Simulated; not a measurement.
# SbAs: the cost of one run

Method: DFT PBE+D3(BJ), scalar-relativistic, plane waves, PAW.

3 further runs of the same task are left out: 1 that didn't finish, 2 set aside as unsound or not needed.

### Step 1. The structure to begin with

The structure is trigonal, space group R3m (No. 160). Conventional cell: a = 4.065 Å, b = 4.065 Å, c = 11.150 Å, α = 90.00°, β = 90.00°, γ = 120.00°. Sb (site symmetry 3m) is surrounded by 3 As at 2.73 Å. As (site symmetry 3m) has 3 Sb at 2.73 Å as nearest neighbours.

Coordinates:

```xyz
2
Lattice="2.0327 1.1736 3.7166 -2.0327 1.1736 3.7166 0.0000 -2.3472 3.7166" Properties=species:S:1:pos:R:3 pbc="T T T"
Sb    0.0000    0.0000    2.5544
As    0.0000    0.0000    8.5954
```

Source of the structure: the Materials Project (structure only).

### Step 8. Setting up the map

Atoms count from 1 in the order of the input.

The upper layer of a bilayer is slid over the lower one; relaxed at each slide: the heights of all atoms; the origin of the map has Sb3 above As2.

The axes are (1) slide of the upper layer along the first cell vector, from Sb3 above As2: 6 values from 0.000 to 0.833, periodic; (2) slide of the upper layer along the second cell vector, from Sb3 above As2: 6 values from 0.000 to 0.833, periodic.

Relaxed at each point: the heights of all atoms. Points are written as (first, second).

The two vectors of the plane (Å): (3.824, 0.000, 0.000); (-1.912, 3.311, 0.000).

(The set-up runs are not shown.)

### Step 9. Grid point (0/6, 0/6) of the map's two axes

The input, input.yaml:

```yaml
crystal:
  lattice:
    - [3.8235945783, 0.0, 0.0]
    - [-1.9117972892, 3.3113300386, 0.0]
    - [0.0, 0.0, 20.5390149934]
  atoms:
    - { symbol: Sb, position: [0.3333333333, 0.6666666667, 0.2190952196] }
    - { symbol: As, position: [0.6666666667, 0.3333333333, 0.2930767371] }
    - { symbol: Sb, position: [0.6666666667, 0.3333333333, 0.491844789] }
    - { symbol: As, position: [1.0, 0.0, 0.5658263065] }
basis:
  ecutwfc: 420
kpoints:
  mp_grid: { grid: [9, 9, 1] }
hamiltonian:
  xc: pbe
  dispersion: d3bj
scf:
  occupations: { method: gaussian, width: 0.05 }
output:
  forces: true
  eigenvalues: true
relax:
  adjacent_minimum: "off"
  f_tol: 0.003
  max_steps: 20
  constraints: [{ site: 0 }, { sites: [1, 2, 3], fix: xy }]
efield:
  axis: 3
  dipole_correction: true
  ramp_width: 0.04
```

On the command line:

```console
dft run input.yaml --threads 1 --pin off --max-ram 3072MiB --backend cpu --events-out ev --progress --plain --runs-dir out
```

**Question.** How long does this run take on 1 thread of Intel Xeon Platinum 8259CL at 2.50GHz (Skylake/Cascade Lake), shared host, and how much memory does it need?

About 72 s, with a peak of 0.54 GiB.
